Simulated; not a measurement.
# CH7AlBFSi: molecular dynamics, part 2 of 2

Aim: follow the molecule's vibrations and see whether its bonds hold. The start is relaxed first. Runs: 251 steps of 0.5 fs at constant energy, with velocities drawn for 200 K; 40 steps of 3 fs at constant energy, with velocities drawn for 1000 K. SMILES of the start: B[C](F)([AlH2])[SiH3].

RKS PBE-D4/STO-3G. The steps go on from the part before.

## (9) Run 2

40 steps of 3 fs at constant energy, with velocities drawn for 1000 K, from the relaxed start.

File input.yaml:

```yaml
crystal:
  periodic: [false, false, false]
  atoms:
    - { symbol: B, position_ang: [-1.129007, 1.067611, 0.139149] }
    - { symbol: C, position_ang: [0.316844, 0.729499, 0.022179] }
    - { symbol: F, position_ang: [1.20364, 1.535243, -0.704683] }
    - { symbol: Al, position_ang: [-0.760475, -0.510397, -1.370795] }
    - { symbol: Si, position_ang: [1.210487, -0.561641, 1.120539] }
    - { symbol: H, position_ang: [-1.592869, 2.008741, -0.389006] }
    - { symbol: H, position_ang: [-1.813384, 0.328993, 0.761428] }
    - { symbol: H, position_ang: [-0.768153, -1.969182, -0.981643] }
    - { symbol: H, position_ang: [-0.929599, -0.040093, -2.796725] }
    - { symbol: H, position_ang: [2.087484, -1.420726, 0.334151] }
    - { symbol: H, position_ang: [0.225714, -1.379003, 1.809532] }
    - { symbol: H, position_ang: [2.026318, 0.155654, 2.089674] }
basis:
  gaussian: { orbitals: STO-3G }
hamiltonian:
  xc: pbe
  dispersion: d4
md:
  timestep: 3.0
  n_steps: 40
  ensemble: nve
  temperature: 1000.0
  initial_velocities: maxwell_boltzmann
  seed: 749953
```

Launch:

```sh
$ dft run input.yaml --threads 1 --pin off --max-ram 2048MiB --backend cpu --events-out ev --progress --plain --runs-dir out
```

Log, cut to the lines that bear on the results:

```text
Warning: RAYON_NUM_THREADS=1 ignored (pool sized by the plan → 1); use --threads N
[...]
Functional definition: PBE
[...]
554 factors; integrals over basis functions are off by at most 2.5e-5 eV
[...]
mean field -18772.64147469 eV, -689.8818496414 hartree, gradient 2.4e-5 eV, S^2 0.000000; 0 other end points of the search recorded, 0 dependent functions left out
[...]
reference -18772.64149698 eV, -689.8818504606 hartree; 27, 27 occupied and 13, 13 virtual orbitals, 554 factors
md step     0: t =     0.00 fs  T =  1000.0 K  F+E_penalty+E_count = -18772.92586207 eV  E_kin = 1.292600 eV  conserved = -18771.63326209 eV  (24 SCF iters)
[...]
md step    10: t =    30.00 fs  T =  2314.7 K  F+E_penalty+E_count = -18769.83184462 eV  E_kin = 2.992013 eV  conserved = -18766.83983184 eV  (28 SCF iters, 25 dispersion substeps)
[...]
Atom 2 at     1.233881     1.474643    -0.549940 Å, force    -1.034485    -0.574832    -0.263682 eV/Å
Atom 3 at    -0.532598    -0.807696    -1.430219 Å, force     0.167180     0.975778    -1.187944 eV/Å
Atom 4 at     0.202052    -0.049926     1.583324 Å, force    -2.358274    -5.089763    -1.093799 eV/Å
Atom 5 at    -0.723028     2.496765     0.999963 Å, force     0.316443    -0.042365     0.702093 eV/Å
Atom 6 at    -2.078263     1.084781     1.027722 Å, force    -0.031462    -0.421374    -0.565407 eV/Å
Atom 7 at    -1.255284    -2.105341    -1.186738 Å, force     0.014336    -0.011088     0.860011 eV/Å
Atom 8 at    -0.452647    -0.579574    -2.958656 Å, force     0.298446     0.253521     0.646170 eV/Å
Atom 9 at    24.962475    -9.659232   -19.250070 Å, force    -0.000026     0.000003     0.000021 eV/Å
Atom 10 at     0.060181    -1.841906     1.603768 Å, force     0.029156     4.023601    -0.117995 eV/Å
Atom 11 at     1.279386     0.165243     2.368514 Å, force     2.963102     0.763332     1.667708 eV/Å
Dipole moment:    -0.625315    -0.061085     0.736481 e Å
```

Wall time 1.8 min (1 thread of Arm Neoverse V1, shared host); peak memory 0.09 GiB.

## (10) The trajectory

The trajectory, every 3 steps (energies from step 0):

| time (fs) | T (K) | potential energy change (meV/atom) | total energy change (meV/atom) |
| --- | --- | --- | --- |
| 0.0 | 1000 | 0.0 | 0.00 |
| 9.0 | 391 | 131.0 | 65.46 |
| 18.0 | 2660 | 216.7 | 395.44 |
| 27.0 | 669 | 435.5 | 399.82 |
| 36.0 | 2748 | 255.4 | 443.72 |
| 45.0 | 6032 | 664.8 | 1206.82 |
| 54.0 | 6267 | 637.3 | 1204.61 |
| 63.0 | 6152 | 653.7 | 1208.58 |
| 72.0 | 6351 | 633.0 | 1209.35 |
| 81.0 | 6100 | 662.2 | 1211.65 |
| 90.0 | 6281 | 639.4 | 1208.30 |
| 99.0 | 6262 | 659.3 | 1226.02 |
| 108.0 | 6612 | 646.1 | 1250.54 |
| 117.0 | 6654 | 687.6 | 1296.68 |
| 120.0 | 7034 | 702.6 | 1352.55 |

time (fs), T (K) and a bar:
```
      0.0       1000 ###
      6.0        766 ##
      9.0        391 
     15.0        917 ##
     21.0        873 ##
     27.0        669 #
     30.0       2315 #########
     36.0       2748 ###########
     42.0       6443 ###########################
     48.0       6031 #########################
     51.0       6157 ##########################
     57.0       6288 ###########################
     63.0       6152 ##########################
     69.0       6269 ###########################
     72.0       6351 ###########################
     78.0       6242 ##########################
     84.0       6102 ##########################
     90.0       6281 ###########################
     93.0       6297 ###########################
     99.0       6262 ###########################
    105.0       6493 ############################
    111.0       6455 ###########################
    114.0       6689 ############################
    120.0       7034 ##############################
```

Bonds that form or break, judged by distance (formed within 1.15 times the sum of covalent radii and held on average over 12 fs, broken when stretched by half; pairs already stretched at the start don't count as bonds):

| time (fs) | bond | event |
| --- | --- | --- |
| 21.0 | Si5–H10 | breaks |
| 99.0 | B1–Si5 | forms |
| 114.0 | B1–Al4 | breaks |

On run 2: The run blows up, reaching 8628 K, so it describes no real motion.

## (11) Outcome

The summary covers parts 1 to 2.

```
                                 quantity                                     value
                  relaxation of the start                  20 moves, 1.564 eV lower
                            run 1: length                       251 steps of 0.5 fs
  run 1: temperature, first and last step                             200 and 101 K
          run 1: temperature, second half               mean 92 K, from 70 to 107 K
     run 1: potential energy, second half   +12 meV/atom from this run's first step
run 1: largest change of the total energy                             0.08 meV/atom
            run 1: bonds formed or broken                                         0
                            run 2: length                          40 steps of 3 fs
  run 2: temperature, first and last step                           1000 and 7034 K
          run 2: temperature, second half          mean 6362 K, from 6100 to 7034 K
     run 2: potential energy, second half  +652 meV/atom from this run's first step
run 2: largest change of the total energy                          1352.55 meV/atom
            run 2: bonds formed or broken                                         3
```

In words: Mean temperatures of the second halves: 92 K, none that means anything (unstable run). Bonds changed in run 2 (an artefact of the unstable or too long step). The nuclei move classically, without zero-point motion, which matters most for hydrogen. The basis is very small, so the numbers are rough.
